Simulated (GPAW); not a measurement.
# HoO (P-6m2) in GPAW: notebook, part 4 of 4

GPAW 26.7.0. Earlier steps stand in the parts before.

### Step 5. Single point, r2SCAN+U, collinear spin, zero start

run.py

```python
from ase.dft.bandgap import bandgap
from ase.io import read, write
from ase.units import Bohr, GPa
from gpaw import GPAW, PW
from gpaw.elf import elf_from_dft_calculation

atoms = read('POSCAR')
atoms.set_initial_magnetic_moments([0.0, 0.0])

calc = GPAW(mode=PW(800),
            xc='MGGA_X_R2SCAN+MGGA_C_R2SCAN',
            kpts={'size': (7, 7, 6), 'gamma': True},
            occupations={'name': 'methfessel-paxton', 'order': 0, 'width': 0.05},
            setups={'Ho': ':f,4.0'},
            spinpol=True,
            nbands=27,
            convergence={'density': 1e-05, 'energy': 1e-05},
            maxiter=150,
            txt='gpaw.txt')
atoms.calc = calc
energy = atoms.get_potential_energy()
forces = atoms.get_forces()
stress = atoms.get_stress()
calc.write('gs.gpw')
write('result.traj', atoms)
print(f'Energy: {energy:.6f} eV')
print('Forces (eV/A):')
print(forces.round(4))
print('Stress (GPa):', (stress / GPa).round(3))
print('Moments:', calc.get_magnetic_moments().round(3))
print('Fermi level:', round(calc.get_fermi_level(), 4), 'eV')
print(f'Gap: {bandgap(calc)[0]:.4f} eV, direct: {bandgap(calc, direct=True)[0]:.4f} eV')

# fields on the real-space grid
write('density.cube', atoms, data=calc.get_pseudo_density() * Bohr**3)
write('potential.cube', atoms, data=calc.get_electrostatic_potential())
write('spin.cube', atoms, data=(calc.get_pseudo_density(spin=0) - calc.get_pseudo_density(spin=1)) * Bohr**3)
write('elf.cube', atoms, data=elf_from_dft_calculation(calc).data)
```

POSCAR

```
HoO
1.0
    3.0640300812      0.0000000000      0.0000000000
   -1.5320150406      2.6535278883      0.0000000000
    0.0000000000      0.0000000000      2.9903415500
Ho O
1 1
Direct
    0.0000000000      0.0000000000      0.0000000000
    0.6666666667      0.3333333333      0.5000000000
```

Potentials or basis: GPAW PAW data sets (gpaw-data 1.2.1), pw.

Started as:

```bash
$ OMP_NUM_THREADS=1 python run.py
```

gpaw.txt:

```text
__  _  _
 | _ |_)|_||  |
 |__||  | ||/\| - 26.7.0

Input parameters:
  mode=PW(ecut=800.0),
  convergence={'density': 1e-05, 'energy': 1e-05},
  kpts=MonkhorstPack(size=(7, 7, 6), gamma=True),
  maxiter=150,
  nbands=27,
  occupations=Occupations(name='methfessel-paxton', order=0, width=0.05),
  setups={'Ho': ':f,4.0'},
  spinpol=True,
  xc=XC(name='MGGA_X_R2SCAN+MGGA_C_R2SCAN')

Diagonalizing LCAO Hamiltonian
Converting LCAO to pw mode

            O

       Ho

Atoms  # Å, Bohr magnetons
|   | symbol |        x |        y |        z |    initial magnetic moments |
|---|--------|----------|----------|----------|-----------------------------|
| 0 |     Ho | 0.000000 | 0.000000 | 0.000000 | ( 0.0000,  0.0000,  0.0000) |
| 1 |      O | 1.532015 | 0.884509 | 1.495171 | ( 0.0000,  0.0000,  0.0000) |

Unit cell  # Å
| periodic |         x |        y |        z |  lengths |     angles |
|----------|-----------|----------|----------|----------|------------|
|      yes |  3.064030 | 0.000000 | 0.000000 | 3.064030 |  90.000000 |
|      yes | -1.532015 | 2.653528 | 0.000000 | 3.064030 |  90.000000 |
|      yes |  0.000000 | 0.000000 | 2.990342 | 2.990342 | 120.000000 |

Number of symmetries: 12
Symmetry operations  # r_c * U_cc + t_c -> r_c
|    | kind |            matrix            |
|----|------|------------------------------|
|  0 |  σ   |  1, 1, 0,  0,-1, 0,  0, 0, 1 |
|  1 |  C2  |  1, 1, 0,  0,-1, 0,  0, 0,-1 |
|  2 |  E   |  1, 0, 0,  0, 1, 0,  0, 0, 1 |
|  3 |  σ   |  1, 0, 0,  0, 1, 0,  0, 0,-1 |
|  4 |  C3  |  0, 1, 0, -1,-1, 0,  0, 0, 1 |
|  5 |  S3  |  0, 1, 0, -1,-1, 0,  0, 0,-1 |
|  6 |  σ   |  0,-1, 0, -1, 0, 0,  0, 0, 1 |
|  7 |  C2  |  0,-1, 0, -1, 0, 0,  0, 0,-1 |
|  8 |  σ   | -1, 0, 0,  1, 1, 0,  0, 0, 1 |
|  9 |  C2  | -1, 0, 0,  1, 1, 0,  0, 0,-1 |
| 10 |  C3  | -1,-1, 0,  1, 0, 0,  0, 0, 1 |
| 11 |  S3  | -1,-1, 0,  1, 0, 0,  0, 0,-1 |

BZ-sampling:
  Number of BZ points: 294
  Number of IBZ points: 32

  Monkhorst-Pack size: [7, 7, 6]
  Monkhorst-Pack shift: [0.0, 0.0, 0.08333333333333333]

K-points  # in reciprocal-cell coordinates
[... 124 lines left out ...]
- Maximum integral of absolute [dens]ity change: 1e-05 electrons / valence electron
- Maximum [total energy] change in last 3 cyles: 1e-05 eV / valence electron
- Maximum integral of absolute [eigenst]ate change: 4e-08 eV^2 / valence electron
maximum number of iterations: 150

SCF iterations
|iter     | |      energy | eigst |  dens |  magmom |
|---------|-|-------------|-------|-------|---------|
|iter:   1| |  -32.567153 | -0.06 |       |  +0.0000|
|iter:   2| |  -20.081730 | -1.07 | -0.80 |  +0.0000|
|iter:   3| |  -19.664432 | -2.53 | -1.22 |  +0.0000|
|iter:   4| |  -19.175493 | -2.06 | -1.31 |  -0.0000|
|iter:   5| |  -19.348685 | -2.54 | -1.51 |  -0.0000|
|iter:   6| |  -20.461549 | -2.72 | -1.57 |  -0.0000|
|iter:   7| |  -21.540054 | -2.74 | -1.91 |  -0.0000|
|iter:   8| |  -21.528566 | -2.75 | -1.56 |  -0.0000|
|iter:   9| |  -21.492091 | -2.85 | -1.76 |  -0.0000|
|iter:  10| |  -21.493643 | -4.37 | -2.35 |  -0.0000|
|iter:  11| |  -21.490418 | -3.96 | -2.47 |  -0.0000|
|iter:  12| |  -21.491018 | -5.27 | -3.16 |  -0.0000|
|iter:  13| |  -21.491166 | -5.26 | -3.35 |  -0.0000|
|iter:  14| |  -21.491141c| -6.49 | -3.84 |  -0.0002|
|iter:  15| |  -21.491146c| -7.82c| -3.80 |  -0.0003|
|iter:  16| |  -21.491148c| -7.35 | -3.65 |  -0.0002|
|iter:  17| |  -21.491144c| -7.56c| -3.83 |  +0.0000|
|iter:  18| |  -21.491145c| -7.92c| -4.84 |  -0.0000|
|iter:  19| |  -21.491147c| -8.10c| -4.89 |  -0.0000|
|iter:  20| |  -21.491147c| -7.67c| -4.62 |  -0.0000|
|iter:  21| |  -21.491147c| -8.19c| -4.85 |  +0.0000|
|iter:  22| |  -21.491147c| -8.26c| -5.40c|  -0.0000|

Converged in 22 steps
Energy contributions relative to reference atoms: (reference = -345347.811813)

Energy contributions:
  Kinetic:          -8.799184
  Coulomb:          14.096439
  Zero:              0.210060
  External:          0.000000
  Xc:              -26.991709
  Entropy:          -0.013506
  Spinorbit:         0.000000
  ----------------------------
  Free energy:     -21.497900
  Extrapolated:    -21.491147

dipole moment: (-7.618461, -13.469030, -15.101616)  # |e|*Ang

Total magnetic moment: (0.000000, 0.000000, -0.000001)

Local magnetic moments
|        x |        y |        z |
|----------|----------|----------|
| 0.000000 | 0.000000 | 0.000000 |  # Ho   0
| 0.000000 | 0.000000 | 0.000000 |  # O    1

Fermi level: 14.603
Eigenvalues  # (at kpt = [0.000, 0.000, 0.000])
| band index |      eig [eV] | occ [0-1] |      eig [eV] | occ [0-1] |
|------------|---------------|-----------|---------------|-----------|
|          0 |       -34.345 |     1.000 |       -34.345 |     1.000 |
|        ... |               |           |               |           |
|          7 |         9.304 |     1.000 |         9.304 |     1.000 |
|          8 |        11.460 |     1.000 |        11.460 |     1.000 |
|          9 |        12.099 |     1.000 |        12.099 |     1.000 |
|         10 |        12.210 |     1.000 |        12.210 |     1.000 |
|         11 |        12.210 |     1.000 |        12.210 |     1.000 |
|         12 |        12.390 |     1.000 |        12.390 |     1.000 |
[... 8 lines left out ...]
|         21 |        28.380 |     0.000 |        28.380 |     0.000 |
|         22 |        32.406 |     0.000 |        32.406 |     0.000 |
|        ... |               |           |               |           |
|         26 |        38.271 |     0.000 |        38.271 |     0.000 |

No gap
No difference between direct/indirect transitions

Forces  # eV/Ang
|        x |       y |       z |
|----------|---------|---------|
| -0.00000 | 0.00000 | 0.00000 |  # Ho   0
|  0.00000 | 0.00000 | 0.00000 |  # O    1

Stress tensor  # eV/Ang^3
|         x |         y |         z |
|-----------|-----------|-----------|
| -0.213322 |  0.000000 |  0.000000 |
|  0.000000 | -0.213322 |  0.000000 |
|  0.000000 |  0.000000 | -0.139884 |

# Writing to gs.gpw (mode='')
```

Wall time 3 min (1 thread of Arm Neoverse V1, shared host); peak memory 0.98 GiB.

Results:

- Free energy: -21.4979 eV
- Pressure: 30.3 GPa
- Band gap on the k mesh: none (metal or under the smearing width)
- Net moment: 0.00 μB per cell

Stress tensor (GPa, compression positive):
```
34.18  0.00  0.00
 0.00 34.18  0.00
 0.00  0.00 22.41
```

Caveat: one-centre terms of the f shell are cut off; the magnetic or orbital state may not be the lowest; the run has no moments, though such compounds are often magnetic; a magnetic state may lie lower; the pressure on the cell as given is tens of GPa; the PAW data sets were made with another functional, which shifts forces and pressure a little; spin-orbit coupling is left out, which moves the levels of the heavy elements.

### Step 6. Single point, r2SCAN+U, collinear spin, ferromagnetic start

run.py

```python
from ase.dft.bandgap import bandgap
from ase.io import read, write
from ase.units import GPa
from gpaw import GPAW, PW

atoms = read('POSCAR')
atoms.set_initial_magnetic_moments([2.0, 0.0])

calc = GPAW(mode=PW(800),
            xc='MGGA_X_R2SCAN+MGGA_C_R2SCAN',
            kpts={'size': (7, 7, 6), 'gamma': True},
            occupations={'name': 'methfessel-paxton', 'order': 0, 'width': 0.05, 'fixmagmom': True},
            setups={'Ho': ':f,2.0'},
            nbands=27,
            convergence={'density': 1e-05, 'energy': 1e-05},
            maxiter=150,
            txt='gpaw.txt')
atoms.calc = calc
energy = atoms.get_potential_energy()
forces = atoms.get_forces()
stress = atoms.get_stress()
calc.write('gs.gpw')
write('result.traj', atoms)
print(f'Energy: {energy:.6f} eV')
print('Forces (eV/A):')
print(forces.round(4))
print('Stress (GPa):', (stress / GPa).round(3))
print('Moments:', calc.get_magnetic_moments().round(3))
print('Fermi levels:', calc.get_fermi_levels().round(4), 'eV')
```

POSCAR is that of step 5.

Potentials or basis: GPAW PAW data sets (gpaw-data 1.2.1), pw.

Started as:

```bash
$ OMP_NUM_THREADS=1 python run.py
```

Wall time 2.5 min (1 thread of Arm Neoverse V1, shared host); peak memory 0.98 GiB.

Results (log left out):

- Free energy: -24.8767 eV
- Pressure: 31.5 GPa
- Net moment: 2.00 μB per cell
- Site moments: Ho +2.26; O -0.01 μB

Stress tensor (GPa, compression positive):
```
34.72  0.00  0.00
 0.00 34.72  0.00
 0.00  0.00 25.00
```

Caveat: one-centre terms of the f shell are cut off; the gap line of the log is wrong at fixed moment; the magnetic or orbital state may not be the lowest; the pressure on the cell as given is tens of GPa; the PAW data sets were made with another functional, which shifts forces and pressure a little; spin-orbit coupling is left out, which moves the levels of the heavy elements; the total moment is fixed, so each spin has its own Fermi level. The state reached can hang on the start; a lower one may exist.

### Step 7. Overview

```csv
task,spin,U,fixed moment (μB),cutoff (eV),maxiter,start of the occupation matrix,convergence,random start of the orbitals,symmetry,gap on the mesh (eV),pressure (GPa),moment (μB)
single point from a typed occupation,"collinear, random start",Ho f U = 5 eV,-2.08,600,120,atoms,density=0.0001 energy=1e-05,-,-,-,31.0,2.08
single point from a typed occupation,"collinear, ferromagnetic start",Ho f U = 10 eV,-,600,120,atoms,density=0.0001 energy=1e-05,-,-,none,28.2,4.61
single point from a typed occupation,"collinear, random start",Ho f U = 5 eV,-,600,120,atoms,density=0.0001 energy=1e-05,yes,point_group=False,none,27.0,3.54
single point,"collinear, zero start",Ho f U = 4 eV,-,800,150,-,-,-,-,none,30.3,0.00
single point,"collinear, ferromagnetic start",Ho f U = 2 eV,2.0,800,150,-,-,-,-,-,31.5,2.00
```

Alike in all rows: level r2SCAN+U; potentials or basis GPAW PAW data sets (gpaw-data 1.2.1), pw; cell as given; k mesh 7 × 7 × 6; smearing gaussian 0.05 eV.

Every run on the cell as given and a fine mesh finds a metal.

Caveats: one-centre terms of the f shell are cut off; the magnetic or orbital state may not be the lowest; the PAW data sets were made with another functional, which shifts forces and pressure a little; spin-orbit coupling is left out, which moves the levels of the heavy elements; the pressure on the cell as given is tens of GPa (some runs); the cutoff is short for stress and forces, so pressures can be off by a GPa or more (some runs); the total moment is fixed, so each spin has its own Fermi level (some runs).

Total energies depend on the potentials used, so only differences within one code and one set of settings carry meaning.
